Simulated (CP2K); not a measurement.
# GFN2-xTB run of C5H10O2 (valeric acid)

What is the energy difference between two shapes of C5H10O2 (valeric acid) at GFN2-xTB? 

Program for the calculation: CP2K 2026.2.

1 further run of the same task is left out (it didn't finish).

## 1. The system as given

C5H10O2: 17 atoms, total charge 0, spin state singlet. SMILES: `CCCCC(=O)O`. Geometry: relaxed at GFN2-xTB. This is one conformer, not always the lowest.

Bond lengths: C1–C2 1.523 Å, C2–C3 1.527 Å, C3–C4 1.527 Å, C4–C5 1.507 Å, C5–O6 1.201 Å, C5–O7 1.342 Å, C1–H8 1.087 Å, C1–H9 1.087 Å, C1–H10 1.088 Å, C2–H11 1.091 Å, C2–H12 1.093 Å, C3–H13 1.092 Å, C3–H14 1.091 Å, C4–H15 1.091 Å, C4–H16 1.094 Å, O7–H17 0.970 Å. Some angles: C1–C2–C3 111.6°, C2–C3–C4 112.0°, C3–C4–C5 112.2°, C4–C5–O6 126.2°, C4–C5–O7 111.5°, O6–C5–O7 122.3°, C1–C2–H11 109.4°, C1–C2–H12 109.4°, C3–C2–H11 109.1°, C3–C2–H12 109.4°.

## 2. The energy at GFN2-xTB

qs.inp

```
&FORCE_EVAL
   METHOD Quickstep
   &DFT
      &QS
         METHOD XTB
         EPS_DEFAULT 1.0E-10
         &XTB
            GFN_TYPE TBLITE
            &TBLITE
               METHOD GFN2
            &END TBLITE
            CHECK_ATOMIC_CHARGES F
         &END XTB
      &END QS
      &POISSON
         PERIODIC NONE
         POISSON_SOLVER ANALYTIC
      &END POISSON
      # self-consistent field
      &SCF
         SCF_GUESS ATOMIC
         EPS_SCF 1.0E-07
         MAX_SCF 150
         ADDED_MOS 2
         &DIAGONALIZATION
            ALGORITHM STANDARD
         &END DIAGONALIZATION
         &MIXING
            METHOD DIRECT_P_MIXING
            ALPHA 0.4
         &END MIXING
         &SMEAR ON
            METHOD FERMI_DIRAC
            ELECTRONIC_TEMPERATURE [K] 300
         &END SMEAR
      &END SCF
      # extra output
      &PRINT
         &MOMENTS
            PERIODIC F
            REFERENCE COM
            MAX_MOMENT 1
         &END MOMENTS
         &MO ON
            ENERGIES T
            OCCUPATION_NUMBERS T
            NDIGITS 6
            &EACH
               QS_SCF 0
            &END EACH
            ADD_LAST NUMERIC
         &END MO
         &HIRSHFELD OFF
         &END HIRSHFELD
      &END PRINT
   &END DFT
   &SUBSYS
      # box in angstrom
      &CELL
         ABC 15 13.6 15
         PERIODIC NONE
      &END CELL
      &COORD
         UNIT bohr
         C     -2.7124751    -1.3419512     3.6175216
         C     -1.4800335     0.2301120     1.5446054
         C     -0.5124748    -1.4269322    -0.6107595
         C      0.6647679     0.1385925    -2.7302196
         C      3.1338651     1.3256429    -1.9497249
         O      4.5701137     0.5282351    -0.3839923
         O      3.6107186     3.4347284    -3.2745174
         H     -1.3632673    -2.6791025     4.4011721
         H     -3.3855010    -0.1334714     5.1368236
         H     -4.3115613    -2.3970231     2.8705696
         H      0.0996264     1.2921758     2.3386873
         H     -2.8506141     1.5870487     0.8053446
         H     -2.0735776    -2.5362203    -1.3786875
         H      0.9099031    -2.7292559     0.1193551
         H     -0.6078304     1.6305124    -3.3657534
         H      1.0799029    -1.0696795    -4.3549494
         H      5.2284564     4.1466260    -2.7854941
      &END COORD
      &TOPOLOGY
         &CENTER_COORDINATES
         &END CENTER_COORDINATES
      &END TOPOLOGY
   &END SUBSYS
&END FORCE_EVAL

&GLOBAL
   PROJECT qs
   RUN_TYPE ENERGY
   PRINT_LEVEL MEDIUM
&END GLOBAL
```

The run is started by

```
$ OMP_NUM_THREADS=1 cp2k.psmp qs.inp > qs.out
```

The program printed:

```text
CP2K| version string:                                       CP2K version 2026.2
[...]
 GLOBAL| Method name                                                        CP2K
[...]
 GLOBAL| Run type                                                         ENERGY
[...]
                             - Atoms:                                         17
[...]
                             - Spherical basis functions:                     38
[...]
 Number of electrons:                                                         42
[...]
  *** SCF run converged in    15 steps ***
[...]
  Fermi energy:                                                -0.26537227592363
[...]
 TB_DIPOLE| Moment [Debye]         -1.18207769       0.48533727      -1.02186291
 TB_DIPOLE| Derivative [a.u.]       0.00000000       0.00000000       0.00000000
[...]
 ENERGY| Total FORCE_EVAL ( QS ) energy [hartree]            -23.952908109203836
[...]
```

Run time: 0.22 s. Hardware: 1 thread of Arm Neoverse V2, shared host.

## 3. The distorted shape at the same level

gas.inp

```
&global
  project gas
  run_type ENERGY
  print_level MEDIUM
&end global

&force_eval
  method QS
  &dft
    &qs
      method XTB
      eps_default 1.0E-10
      &xtb
        gfn_type TBLITE
        &tblite
          method GFN2
        &end tblite
        check_atomic_charges F
      &end xtb
    &end qs
    &poisson
      periodic NONE
      poisson_solver ANALYTIC
    &end poisson
    &scf
      scf_guess ATOMIC
      eps_scf 1.0E-07
      max_scf 150
      added_mos 2
      &diagonalization
        algorithm STANDARD
      &end diagonalization
      &mixing
        method DIRECT_P_MIXING
        alpha 0.4
      &end mixing
      &smear ON
        method FERMI_DIRAC
        electronic_temperature [K] 300
      &end smear
    &end scf
    &print
      &moments
        periodic F
        reference COM
        max_moment 1
      &end moments
      &mo ON
        energies T
        occupation_numbers T
        ndigits 6
        &each
          qs_scf 0
        &end each
        add_last NUMERIC
      &end mo
      &hirshfeld OFF
      &end hirshfeld
    &end print
  &end dft
  &subsys
    &cell
      abc 15.1 13.7 15.1
      periodic NONE
    &end cell
    &coord
      UNIT bohr
      C     -2.9610289    -1.6524464     3.8116097
      C     -1.5610347     0.2992589     1.3569122
      C     -0.3258152    -1.3671280    -0.5306559
      C      0.2740462     0.1683481    -2.6838665
      C      3.1905021     1.1891706    -1.7605671
      O      4.3699369     0.3488605    -0.3407346
      O      3.4729368     3.5694772    -3.3382825
      H     -1.2391350    -2.6060117     4.4646556
      H     -3.3220573    -0.0403116     5.0882066
      H     -4.4566073    -2.4228349     3.2156978
      H      0.1276661     0.9729463     2.5137647
      H     -2.7498047     1.5732990     0.9739233
      H     -2.1536491    -2.5418631    -1.2428785
      H      0.7129993    -2.6881694    -0.0774788
      H     -0.7232965     1.7503834    -3.2659551
      H      1.3239554    -1.1387187    -4.4623974
      H      5.1084437     4.2295397    -2.8833989
    &end coord
    &topology
      &center_coordinates
      &end center_coordinates
    &end topology
  &end subsys
&end force_eval
```

The run is started by

```
$ OMP_NUM_THREADS=1 cp2k.psmp -i gas.inp > gas.out 2>&1
```

The program printed:

```text
CP2K| version string:                                       CP2K version 2026.2
[...]
 GLOBAL| Method name                                                        CP2K
[...]
 GLOBAL| Run type                                                         ENERGY
[...]
                             - Atoms:                                         17
[...]
                             - Spherical basis functions:                     38
[...]
 Number of electrons:                                                         42
[...]
  *** SCF run converged in    17 steps ***
[...]
  Fermi energy:                                                -0.25150073484922
[...]
 TB_DIPOLE| Moment [Debye]         -0.55551602      -0.33981283       0.26097598
 TB_DIPOLE| Derivative [a.u.]       0.00000000       0.00000000       0.00000000
[...]
 ENERGY| Total FORCE_EVAL ( QS ) energy [hartree]            -23.748413764673582
[...]
```

Run time: 0.24 s. Hardware: 1 thread of Arm Neoverse V2, shared host.

## 4. What came out

Level: GFN2-xTB.

| quantity | value |
| --- | --- |
| first shape: total energy | -23.95291 Eh |
| first shape: dipole moment (from atomic charges alone) | 1.64 D |
| first shape: HOMO energy | -11.40 eV |
| first shape: LUMO energy | -6.34 eV |
| first shape: HOMO–LUMO gap | 5.06 eV |
| distorted shape: total energy | -23.74841 Eh |
| distorted shape: dipole moment (from atomic charges alone) | 0.70 D |
| distorted shape: HOMO energy | -10.64 eV |
| distorted shape: LUMO energy | -5.97 eV |
| distorted shape: HOMO–LUMO gap | 4.68 eV |
| energy change with the atoms displaced | 5.565 eV |

In words: With the atoms displaced the energy rises by 5.56 eV (537 kJ/mol). The dipole (first shape) comes from point charges on the atoms alone, without atomic dipoles, so it is partial. The dipole (distorted shape) comes from point charges on the atoms alone, without atomic dipoles, so it is partial.
